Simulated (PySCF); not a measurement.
# RbCd at other levels of theory, part 2 of 2

PySCF 2.14.0; each run moves one setting of the base script, with the edits that it forces. The steps go on from the part before.

### Step 7. CASSCF (ROHF)

Variant 5 changes step after the SCF: none → casscf; SCF type: UHF → ROHF; active space: none → 9 electrons in 8 orbitals.

Input file input.py:

```python
from pyscf import gto, scf, mcscf

mol = gto.M(
    atom='Rb 0 0 0; Cd 0 0 3.633',
    basis='sto-3g',
    charge=0,
    spin=1,
    verbose=4,
)
mf = scf.ROHF(mol)
mf.kernel()
mc = mcscf.CASSCF(mf, 8, 9)
mc.kernel()
mc.analyze()
mf.dip_moment()
print('orbital energies (hartree):', mf.mo_energy[..., max(0, mol.nelec[1]-3):mol.nelec[0]+3].round(4))
```

The run is started by

```sh
$ OMP_NUM_THREADS=1 python input.py
```

The program printed:

```text
[... 36 set-up lines left out, the same as in an earlier log ...]
init E= -8301.44424854618
  HOMO = -0.0997298138934215  LUMO = -0.00238903098501676  gap/eV = 2.64878
cycle= 1 E= -8319.10525043834  delta_E= -17.7  |g|= 0.342  |ddm|=  1.5
  HOMO = 0.196062627530893  LUMO = 0.392454648440438  gap/eV = 5.34410
cycle= 2 E= -8319.14612709199  delta_E= -0.0409  |g|= 0.0256  |ddm|= 0.573
  HOMO = 0.171956598863719  LUMO = 0.381069112977431  gap/eV = 5.69024
cycle= 3 E= -8319.14846743906  delta_E= -0.00234  |g|= 0.0127  |ddm|= 0.22
  HOMO = 0.172177928687927  LUMO = 0.378099008291265  gap/eV = 5.60340
cycle= 4 E= -8319.14908767821  delta_E= -0.00062  |g|= 0.00516  |ddm|= 0.106
  HOMO = 0.171867636156919  LUMO = 0.375962304270492  gap/eV = 5.55370
cycle= 5 E= -8319.14923930408  delta_E= -0.000152  |g|= 0.00107  |ddm|= 0.0784
  HOMO = 0.172458657582261  LUMO = 0.375349800992147  gap/eV = 5.52095
cycle= 6 E= -8319.14924123672  delta_E= -1.93e-06  |g|= 0.000157  |ddm|= 0.00747
  HOMO = 0.172447167286868  LUMO = 0.37532979371735  gap/eV = 5.52072
cycle= 7 E= -8319.14924129893  delta_E= -6.22e-08  |g|= 4.68e-05  |ddm|= 0.00126
  HOMO = 0.172459389152449  LUMO = 0.375302645103291  gap/eV = 5.51965
cycle= 8 E= -8319.14924130351  delta_E= -4.58e-09  |g|= 1.52e-05  |ddm|= 0.000357
  HOMO = 0.172457516927215  LUMO = 0.375305747882824  gap/eV = 5.51978
cycle= 9 E= -8319.14924130399  delta_E= -4.84e-10  |g|= 3.63e-06  |ddm|= 6.57e-05
  HOMO = 0.172457691717181  LUMO = 0.375305984355728  gap/eV = 5.51978
Extra cycle  E= -8319.149241304  delta_E= -1.27e-11  |g|= 2.1e-06  |ddm|= 1.12e-05
converged SCF energy = -8319.149241304

******** <class 'pyscf.mcscf.mc1step.CASSCF'> ********
CAS (5e+4e, 8o), ncore = 38, nvir = 3
max_cycle_macro = 50
max_cycle_micro = 4
conv_tol = 1e-07
conv_tol_grad = None
orbital rotation max_stepsize = 0.02
orbital rotation threshold for CI restart = 0.01
augmented hessian ah_max_cycle = 30
augmented hessian ah_conv_tol = 1e-12
augmented hessian ah_linear dependence = 1e-14
augmented hessian ah_level shift = 1e-08
augmented hessian ah_start_tol = 2.5
augmented hessian ah_start_cycle = 3
augmented hessian ah_grad_trust_region = 3
kf_trust_region = 3
kf_interval = 4
ci_response_space = 4
ci_grad_trust_region = 3
with_dep4 0
natorb = False
canonicalization = True
sorting_mo_energy = False
ao2mo_level = 2
internal_rotation = False
******** <class 'pyscf.fci.direct_spin1.FCISolver'> ********
max. cycles = 50
conv_tol = 1e-08
davidson only = False
linear dependence = 1e-12
level shift = 0.001
max iter space = 12
nroots = 1
pspace_size = 400
spin = None
CASCI E = -8319.18521659776  S^2 = 0.7500000
Set conv_tol_grad to 0.000316228
macro iter   1 ( 20 JK    4 micro), CASSCF E = -8319.18850620534  dE = -3.28960758e-03  S^2 = 0.7500000
               |grad[o]|=0.0164  |grad[c]|=0.00441  |ddm|=0.0144  |maxRot[o]|=0.271
macro iter   2 (  6 JK    2 micro), CASSCF E = -8319.18856575459  dE = -5.95492565e-05  S^2 = 0.7500000
               |grad[o]|=0.00133  |grad[c]|=0.00244  |ddm|=0.00146  |maxRot[o]|= 0.05
macro iter   3 (  3 JK    1 micro), CASSCF E = -8319.18857025823  dE = -4.50363586e-06  S^2 = 0.7500000
               |grad[o]|=0.000409  |grad[c]|=0.000404  |ddm|=0.000282  |maxRot[o]|=0.0168
macro iter   4 (  3 JK    1 micro), CASSCF E = -8319.18857026583  dE = -7.60701369e-09  S^2 = 0.7500000
               |grad[o]|=2.9e-05  |grad[c]|=2.28e-05  |ddm|=5.82e-06  |maxRot[o]|=0.000507
1-step CASSCF converged in   4 macro ( 32 JK   8 micro) steps
CASSCF canonicalization
Density matrix diagonal elements [1.9971752  1.9971752  1.99657425 1.8773708  1.00126304 0.04422959
 0.04310596 0.04310596]
CASSCF energy = -8319.18857026583
CASCI E = -8319.18857026583  E(CI) = -19.8511539515202  S^2 = 0.7500000
Natural occ [1.99717524 1.99717524 1.99674425 1.878386   1.00013239 0.04417505
 0.04310592 0.04310592]
Natural orbital (expansion on meta-Lowdin AOs) in CAS space
               #1        #2        #3        #4        #5
0 Rb 1s          0.00000   0.00000   0.00013   0.00028   0.00120
0 Rb 2s         -0.00000  -0.00000  -0.00043  -0.00048  -0.00428
0 Rb 3s          0.00000   0.00000   0.00188   0.00230   0.01231
0 Rb 4s         -0.00000  -0.00000  -0.03508  -0.01634  -0.05092
0 Rb 5s          0.00000   0.00000   0.04160   0.19130   0.93948
0 Rb 2px         0.00000   0.00002  -0.00000  -0.00000  -0.00000
0 Rb 2py         0.00002  -0.00000  -0.00000   0.00000   0.00000
0 Rb 2pz        -0.00000  -0.00000  -0.00022  -0.00031  -0.00004
0 Rb 3px        -0.00000  -0.00001   0.00000   0.00000   0.00000
0 Rb 3py        -0.00001   0.00000   0.00000   0.00000   0.00000
0 Rb 3pz         0.00000   0.00000   0.00125  -0.00008  -0.00005
0 Rb 4px        -0.00007  -0.00082   0.00000  -0.00000  -0.00000
0 Rb 4py        -0.00082   0.00007   0.00000  -0.00000  -0.00000
0 Rb 4pz        -0.00000  -0.00000  -0.05242  -0.00612   0.00284
0 Rb 5px        -0.00058  -0.00695   0.00000  -0.00000   0.00000
0 Rb 5py        -0.00695   0.00058   0.00000  -0.00000   0.00000
0 Rb 5pz         0.00000   0.00000   0.02445   0.05206   0.03576
0 Rb 3dxy       -0.00000  -0.00000  -0.00000   0.00000   0.00000
0 Rb 3dyz        0.00005  -0.00000  -0.00000  -0.00000  -0.00000
0 Rb 3dz^2      -0.00000  -0.00000  -0.00007  -0.00026  -0.00009
0 Rb 3dxz        0.00000   0.00005  -0.00000   0.00000   0.00000
0 Rb 3dx2-y2    -0.00000  -0.00000   0.00000   0.00000   0.00000
1 Cd 1s         -0.00000  -0.00000  -0.00011   0.00132  -0.00023
1 Cd 2s          0.00000   0.00000   0.00033  -0.00425   0.00101
1 Cd 3s         -0.00000  -0.00000  -0.00051   0.01013  -0.00262
1 Cd 4s          0.00000   0.00000   0.01866  -0.03450   0.00701
1 Cd 5s         -0.00000  -0.00000  -0.01730   0.97914  -0.19048
1 Cd 2px        -0.00000  -0.00001   0.00000  -0.00000  -0.00000
1 Cd 2py        -0.00001   0.00000   0.00000  -0.00000  -0.00000
1 Cd 2pz        -0.00000  -0.00000   0.00000   0.00007   0.00072
1 Cd 3px         0.00000   0.00005  -0.00000   0.00000   0.00000
1 Cd 3py         0.00005  -0.00000  -0.00000   0.00000   0.00000
1 Cd 3pz         0.00000   0.00000   0.00004   0.00005  -0.00054
1 Cd 4px        -0.00019  -0.00227   0.00000  -0.00000  -0.00000
1 Cd 4py        -0.00227   0.00019   0.00000  -0.00000  -0.00000
1 Cd 4pz        -0.00000  -0.00000  -0.00152  -0.00016   0.00429
1 Cd 5px        -0.00011  -0.00128   0.00000  -0.00000   0.00000
1 Cd 5py        -0.00128   0.00011   0.00000   0.00000   0.00000
1 Cd 5pz        -0.00000  -0.00000  -0.00151  -0.01713  -0.27365
1 Cd 3dxy       -0.00000  -0.00000  -0.00000   0.00000   0.00000
1 Cd 3dyz       -0.00629   0.00052   0.00000  -0.00000   0.00000
1 Cd 3dz^2      -0.00000  -0.00000  -0.00657   0.00007   0.00064
1 Cd 3dxz       -0.00052  -0.00629   0.00000  -0.00000   0.00000
1 Cd 3dx2-y2    -0.00000  -0.00000   0.00000  -0.00000  -0.00000
1 Cd 4dxy        0.00000   0.00000   0.00000  -0.00000  -0.00000
1 Cd 4dyz        0.99649  -0.08315  -0.00000   0.00000  -0.00000
1 Cd 4dz^2       0.00000   0.00000   0.99649   0.00746  -0.04561
1 Cd 4dxz        0.08315   0.99649  -0.00000   0.00000  -0.00000
1 Cd 4dx2-y2     0.00000   0.00000  -0.00000   0.00000   0.00000
               #6        #7        #8
0 Rb 1s          0.00039  -0.00000  -0.00000
0 Rb 2s         -0.00215   0.00000   0.00000
0 Rb 3s          0.00488  -0.00000  -0.00000
0 Rb 4s         -0.01114   0.00000   0.00000
0 Rb 5s          0.27510  -0.00000  -0.00000
0 Rb 2px        -0.00000  -0.00008  -0.00003
0 Rb 2py        -0.00000   0.00003  -0.00008
0 Rb 2pz         0.00040  -0.00000  -0.00000
0 Rb 3px        -0.00000  -0.00001  -0.00001
0 Rb 3py        -0.00000   0.00001  -0.00001
0 Rb 3pz         0.00015  -0.00000  -0.00000
0 Rb 4px        -0.00000  -0.00272  -0.00117
0 Rb 4py        -0.00000   0.00117  -0.00272
0 Rb 4pz         0.01495  -0.00000  -0.00000
0 Rb 5px         0.00000   0.03018   0.01305
0 Rb 5py         0.00000  -0.01305   0.03018
0 Rb 5pz        -0.13771   0.00000   0.00000
0 Rb 3dxy        0.00000  -0.00000   0.00000
0 Rb 3dyz       -0.00000   0.00003  -0.00008
0 Rb 3dz^2       0.00052  -0.00000  -0.00000
0 Rb 3dxz       -0.00000  -0.00008  -0.00003
0 Rb 3dx2-y2     0.00000  -0.00000  -0.00000
1 Cd 1s         -0.00003   0.00000   0.00000
1 Cd 2s          0.00022  -0.00000  -0.00000
1 Cd 3s         -0.00061   0.00000   0.00000
1 Cd 4s          0.00117  -0.00000  -0.00000
1 Cd 5s         -0.02981   0.00000   0.00000
1 Cd 2px        -0.00000  -0.00160  -0.00069
1 Cd 2py        -0.00000   0.00069  -0.00160
1 Cd 2pz        -0.00157   0.00000   0.00000
1 Cd 3px         0.00000   0.00327   0.00141
1 Cd 3py         0.00000  -0.00141   0.00327
1 Cd 3pz         0.00361  -0.00000  -0.00000
1 Cd 4px        -0.00000  -0.02405  -0.01040
1 Cd 4py        -0.00000   0.01040  -0.02405
1 Cd 4pz        -0.02493   0.00000   0.00000
1 Cd 5px         0.00000   0.91706   0.39648
1 Cd 5py         0.00000  -0.39648   0.91706
1 Cd 5pz         0.95048  -0.00000  -0.00000
1 Cd 3dxy        0.00000  -0.00000  -0.00000
1 Cd 3dyz       -0.00000   0.00001  -0.00001
1 Cd 3dz^2       0.00017  -0.00000  -0.00000
1 Cd 3dxz       -0.00000  -0.00001  -0.00001
1 Cd 3dx2-y2    -0.00000  -0.00000  -0.00000
1 Cd 4dxy       -0.00000   0.00000   0.00000
1 Cd 4dyz        0.00000  -0.00057   0.00133
1 Cd 4dz^2      -0.00686   0.00000   0.00000
1 Cd 4dxz        0.00000   0.00133   0.00057
1 Cd 4dx2-y2     0.00000   0.00000   0.00000
<mo_coeff-mcscf|mo_coeff-hf>  1      1        1.00000000
<mo_coeff-mcscf|mo_coeff-hf>  2      2        1.00000000
<mo_coeff-mcscf|mo_coeff-hf>  3      3        1.00000000
<mo_coeff-mcscf|mo_coeff-hf>  4      4       -0.62065665
<mo_coeff-mcscf|mo_coeff-hf>  4      5        0.78408247
<mo_coeff-mcscf|mo_coeff-hf>  5      4        0.78408247
<mo_coeff-mcscf|mo_coeff-hf>  5      5        0.62065665
<mo_coeff-mcscf|mo_coeff-hf>  6      6        1.00000000
<mo_coeff-mcscf|mo_coeff-hf>  7      7        1.00000000
<mo_coeff-mcscf|mo_coeff-hf>  8      8       -0.61730332
<mo_coeff-mcscf|mo_coeff-hf>  8      9        0.78672524
<mo_coeff-mcscf|mo_coeff-hf>  9      8        0.78672524
<mo_coeff-mcscf|mo_coeff-hf>  9      9        0.61730332
<mo_coeff-mcscf|mo_coeff-hf>  10     10       1.00000000
<mo_coeff-mcscf|mo_coeff-hf>  11     11       0.99999981
<mo_coeff-mcscf|mo_coeff-hf>  12     12       0.80423829
<mo_coeff-mcscf|mo_coeff-hf>  12     13      -0.59430696
<mo_coeff-mcscf|mo_coeff-hf>  13     12       0.59430696
<mo_coeff-mcscf|mo_coeff-hf>  13     13       0.80423829
<mo_coeff-mcscf|mo_coeff-hf>  14     14       1.00000000
<mo_coeff-mcscf|mo_coeff-hf>  15     16       0.97134868
<mo_coeff-mcscf|mo_coeff-hf>  16     15       0.97134868
<mo_coeff-mcscf|mo_coeff-hf>  17     17       0.99954264
<mo_coeff-mcscf|mo_coeff-hf>  18     18       0.99954264
<mo_coeff-mcscf|mo_coeff-hf>  19     19       0.99999983
<mo_coeff-mcscf|mo_coeff-hf>  20     20       0.99999985
<mo_coeff-mcscf|mo_coeff-hf>  21     22       0.95758931
<mo_coeff-mcscf|mo_coeff-hf>  22     21       0.95758931
<mo_coeff-mcscf|mo_coeff-hf>  23     23       0.99999989
<mo_coeff-mcscf|mo_coeff-hf>  24     24       0.84485771
<mo_coeff-mcscf|mo_coeff-hf>  24     25       0.53499107
<mo_coeff-mcscf|mo_coeff-hf>  25     24      -0.53499107
<mo_coeff-mcscf|mo_coeff-hf>  25     25       0.84485771
<mo_coeff-mcscf|mo_coeff-hf>  26     26       0.41366059
<mo_coeff-mcscf|mo_coeff-hf>  26     27       0.91043117
<mo_coeff-mcscf|mo_coeff-hf>  27     26       0.91043117
<mo_coeff-mcscf|mo_coeff-hf>  27     27      -0.41366059
<mo_coeff-mcscf|mo_coeff-hf>  28     28       0.99999817
<mo_coeff-mcscf|mo_coeff-hf>  29     29       0.99983067
<mo_coeff-mcscf|mo_coeff-hf>  30     30       0.74330854
<mo_coeff-mcscf|mo_coeff-hf>  30     31       0.66894090
<mo_coeff-mcscf|mo_coeff-hf>  31     30      -0.66894090
<mo_coeff-mcscf|mo_coeff-hf>  31     31       0.74330854
<mo_coeff-mcscf|mo_coeff-hf>  32     32       0.99999563
<mo_coeff-mcscf|mo_coeff-hf>  33     33       0.99948198
<mo_coeff-mcscf|mo_coeff-hf>  34     34       0.72111324
<mo_coeff-mcscf|mo_coeff-hf>  34     35       0.69280841
<mo_coeff-mcscf|mo_coeff-hf>  35     34      -0.69280841
<mo_coeff-mcscf|mo_coeff-hf>  35     35       0.72111324
<mo_coeff-mcscf|mo_coeff-hf>  36     36       0.99906357
<mo_coeff-mcscf|mo_coeff-hf>  37     37       0.75984922
<mo_coeff-mcscf|mo_coeff-hf>  37     38       0.65009934
<mo_coeff-mcscf|mo_coeff-hf>  38     37      -0.65009934
<mo_coeff-mcscf|mo_coeff-hf>  38     38       0.75984922
<mo_coeff-mcscf|mo_coeff-hf>  39     39       0.99998888
<mo_coeff-mcscf|mo_coeff-hf>  40     40       0.99998888
<mo_coeff-mcscf|mo_coeff-hf>  41     41       0.99846136
<mo_coeff-mcscf|mo_coeff-hf>  42     42       0.99989673
<mo_coeff-mcscf|mo_coeff-hf>  43     43       0.99999828
<mo_coeff-mcscf|mo_coeff-hf>  44     44       0.95914754
<mo_coeff-mcscf|mo_coeff-hf>  45     45       0.99663445
<mo_coeff-mcscf|mo_coeff-hf>  46     46       0.99663445
<mo_coeff-mcscf|mo_coeff-hf>  47     47       0.87030412
<mo_coeff-mcscf|mo_coeff-hf>  47     48      -0.48564612
<mo_coeff-mcscf|mo_coeff-hf>  48     47       0.48564612
<mo_coeff-mcscf|mo_coeff-hf>  48     48       0.87030412
<mo_coeff-mcscf|mo_coeff-hf>  49     49       0.95912793
** Largest CI components **
  [alpha occ-orbitals] [beta occ-orbitals]            CI coefficient
  [0 1 2 3 4]          [0 1 2 3]                       0.963760969639
  [0 1 2 4 5]          [0 1 2 5]                       0.113416094316
  [0 1 2 4 6]          [0 1 2 6]                       0.136658817722
  [0 1 2 4 7]          [0 1 2 7]                       0.136658817722
 ** Mulliken pop on meta-lowdin orthogonal AOs  **
 ** Mulliken pop  **
pop of  0 Rb 1s           2.00000
pop of  0 Rb 2s           1.99997
pop of  0 Rb 3s           1.99980
pop of  0 Rb 4s           1.99712
pop of  0 Rb 5s           0.96493
pop of  0 Rb 2px          1.99999
pop of  0 Rb 2py          1.99999
pop of  0 Rb 2pz          1.99999
pop of  0 Rb 3px          1.99981
pop of  0 Rb 3py          1.99981
pop of  0 Rb 3pz          1.99979
pop of  0 Rb 4px          1.99359
pop of  0 Rb 4py          1.99359
pop of  0 Rb 4pz          1.99372
pop of  0 Rb 5px          0.00675
pop of  0 Rb 5py          0.00675
pop of  0 Rb 5pz          0.01520
pop of  0 Rb 3dxy         2.00000
pop of  0 Rb 3dyz         2.00000
pop of  0 Rb 3dz^2        2.00000
pop of  0 Rb 3dxz         2.00000
pop of  0 Rb 3dx2-y2      2.00000
pop of  1 Cd 1s           2.00000
pop of  1 Cd 2s           2.00000
pop of  1 Cd 3s           1.99997
pop of  1 Cd 4s           1.99977
pop of  1 Cd 5s           1.84067
pop of  1 Cd 2px          1.99999
pop of  1 Cd 2py          1.99999
pop of  1 Cd 2pz          1.99999
pop of  1 Cd 3px          1.99997
pop of  1 Cd 3py          1.99997
pop of  1 Cd 3pz          1.99997
pop of  1 Cd 4px          1.99865
pop of  1 Cd 4py          1.99865
pop of  1 Cd 4pz          1.99858
pop of  1 Cd 5px          0.04444
pop of  1 Cd 5py          0.04444
pop of  1 Cd 5pz          0.11688
pop of  1 Cd 3dxy         2.00000
pop of  1 Cd 3dyz         2.00000
pop of  1 Cd 3dz^2        2.00000
pop of  1 Cd 3dxz         2.00000
pop of  1 Cd 3dx2-y2      2.00000
pop of  1 Cd 4dxy         2.00000
pop of  1 Cd 4dyz         1.99708
pop of  1 Cd 4dz^2        1.99308
pop of  1 Cd 4dxz         1.99708
pop of  1 Cd 4dx2-y2      2.00000
 ** Mulliken atomic charges  **
charge of    0Rb =      0.02919
charge of    1Cd =     -0.02919
Mulliken spin population analysis on meta-Lowdin AOs:
 ** Mulliken pop on meta-lowdin orthogonal AOs  **
 ** Mulliken pop  **
pop of  0 Rb 1s           0.00000
pop of  0 Rb 2s           0.00002
pop of  0 Rb 3s           0.00016
pop of  0 Rb 4s           0.00267
pop of  0 Rb 5s           0.89705
pop of  0 Rb 2px         -0.00000
pop of  0 Rb 2py         -0.00000
pop of  0 Rb 2pz         -0.00000
pop of  0 Rb 3px          0.00000
pop of  0 Rb 3py          0.00000
pop of  0 Rb 3pz          0.00000
pop of  0 Rb 4px          0.00000
pop of  0 Rb 4py          0.00000
pop of  0 Rb 4pz         -0.00004
pop of  0 Rb 5px         -0.00000
pop of  0 Rb 5py         -0.00000
pop of  0 Rb 5pz          0.00017
pop of  0 Rb 3dxy         0.00000
pop of  0 Rb 3dyz        -0.00000
pop of  0 Rb 3dz^2       -0.00000
pop of  0 Rb 3dxz        -0.00000
pop of  0 Rb 3dx2-y2     -0.00000
pop of  1 Cd 1s           0.00000
pop of  1 Cd 2s           0.00000
pop of  1 Cd 3s           0.00000
pop of  1 Cd 4s           0.00004
pop of  1 Cd 5s           0.02691
pop of  1 Cd 2px          0.00000
pop of  1 Cd 2py          0.00000
pop of  1 Cd 2pz          0.00000
pop of  1 Cd 3px          0.00000
pop of  1 Cd 3py          0.00000
pop of  1 Cd 3pz          0.00000
pop of  1 Cd 4px          0.00000
pop of  1 Cd 4py          0.00000
pop of  1 Cd 4pz          0.00002
pop of  1 Cd 5px          0.00032
pop of  1 Cd 5py          0.00032
pop of  1 Cd 5pz          0.06993
pop of  1 Cd 3dxy        -0.00000
pop of  1 Cd 3dyz         0.00000
pop of  1 Cd 3dz^2        0.00000
pop of  1 Cd 3dxz         0.00000
pop of  1 Cd 3dx2-y2     -0.00000
pop of  1 Cd 4dxy         0.00000
pop of  1 Cd 4dyz         0.00010
pop of  1 Cd 4dz^2        0.00224
pop of  1 Cd 4dxz         0.00010
pop of  1 Cd 4dx2-y2      0.00000
 ** Mulliken atomic charges  **
charge of    0Rb =     36.09997
charge of    1Cd =     47.90003
spop of 0 Rb 1s         0.00000
spop of 0 Rb 2s         0.00002
spop of 0 Rb 3s         0.00016
spop of 0 Rb 4s         0.00267
spop of 0 Rb 5s         0.89705
spop of 0 Rb 2px       -0.00000
spop of 0 Rb 2py       -0.00000
spop of 0 Rb 2pz       -0.00000
spop of 0 Rb 3px        0.00000
spop of 0 Rb 3py        0.00000
spop of 0 Rb 3pz        0.00000
spop of 0 Rb 4px        0.00000
spop of 0 Rb 4py        0.00000
spop of 0 Rb 4pz       -0.00004
spop of 0 Rb 5px       -0.00000
spop of 0 Rb 5py       -0.00000
spop of 0 Rb 5pz        0.00017
spop of 0 Rb 3dxy       0.00000
spop of 0 Rb 3dyz      -0.00000
spop of 0 Rb 3dz^2     -0.00000
spop of 0 Rb 3dxz      -0.00000
spop of 0 Rb 3dx2-y2   -0.00000
spop of 1 Cd 1s         0.00000
spop of 1 Cd 2s         0.00000
spop of 1 Cd 3s         0.00000
spop of 1 Cd 4s         0.00004
spop of 1 Cd 5s         0.02691
spop of 1 Cd 2px        0.00000
spop of 1 Cd 2py        0.00000
spop of 1 Cd 2pz        0.00000
spop of 1 Cd 3px        0.00000
spop of 1 Cd 3py        0.00000
spop of 1 Cd 3pz        0.00000
spop of 1 Cd 4px        0.00000
spop of 1 Cd 4py        0.00000
spop of 1 Cd 4pz        0.00002
spop of 1 Cd 5px        0.00032
spop of 1 Cd 5py        0.00032
spop of 1 Cd 5pz        0.06993
spop of 1 Cd 3dxy      -0.00000
spop of 1 Cd 3dyz       0.00000
spop of 1 Cd 3dz^2      0.00000
spop of 1 Cd 3dxz       0.00000
spop of 1 Cd 3dx2-y2   -0.00000
spop of 1 Cd 4dxy       0.00000
spop of 1 Cd 4dyz       0.00010
spop of 1 Cd 4dz^2      0.00224
spop of 1 Cd 4dxz       0.00010
spop of 1 Cd 4dx2-y2    0.00000
Mulliken atomic spins:
spin of  0Rb =      0.90003
spin of  1Cd =      0.09997
Dipole moment(X, Y, Z, Debye):  0.00000,  0.00000, -1.60306
orbital energies (hartree): [-0.2496 -0.249  -0.1058  0.1725  0.3753  0.3754  0.3754]
```

It took 2 s on 1 thread of Arm Neoverse V2, shared host.

Outcome: E(SCF) = -8319.149241 Eh (+0.0702 eV from the base), 9 cycles, E(CAS) − E(SCF) = -0.03933 Eh, μ = 1.60 D (of the SCF density).

Natural occupations of the active orbitals: 2.00, 2.00, 2.00, 1.88, 1.00, 0.04, 0.04, 0.04. 

### Step 8. All runs together

What follows sums up all 2 parts.

| run | E(SCF) (hartree) | from base (eV) | cycles | gap, α spin (eV) | SCF dipole (D) | after the SCF |
| --- | --- | --- | --- | --- | --- | --- |
| base | -8319.151821 | 0 | 12 | 8.50 | 1.75 | n/a |
| MP2 | -8319.151821 | 0.0000 | 12 | 8.50 | 1.75 | MP2 correlation -1.125 eV |
| blyp (UKS) | -8322.262189 | not comparable | 11 | 2.38 | 2.00 | n/a |
| ROHF | -8319.149241 | +0.0702 | 9 | n/a | 1.60 | n/a |
| stability test | -8319.151821 | 0.0000 | 12 | 8.50 | 1.75 | stable |
| CASSCF (ROHF) | -8319.149241 | +0.0702 | 9 | n/a | 1.60 | CASSCF correlation -1.070 eV |

Wall time on 1 thread of Arm Neoverse V2, shared host, start-up included: base 0.85 s; MP2 0.97 s; blyp (UKS) 2 s; ROHF 0.77 s; stability test 1.5 s; CASSCF (ROHF) 2 s.

In words: A lower total energy from another functional means nothing by itself.
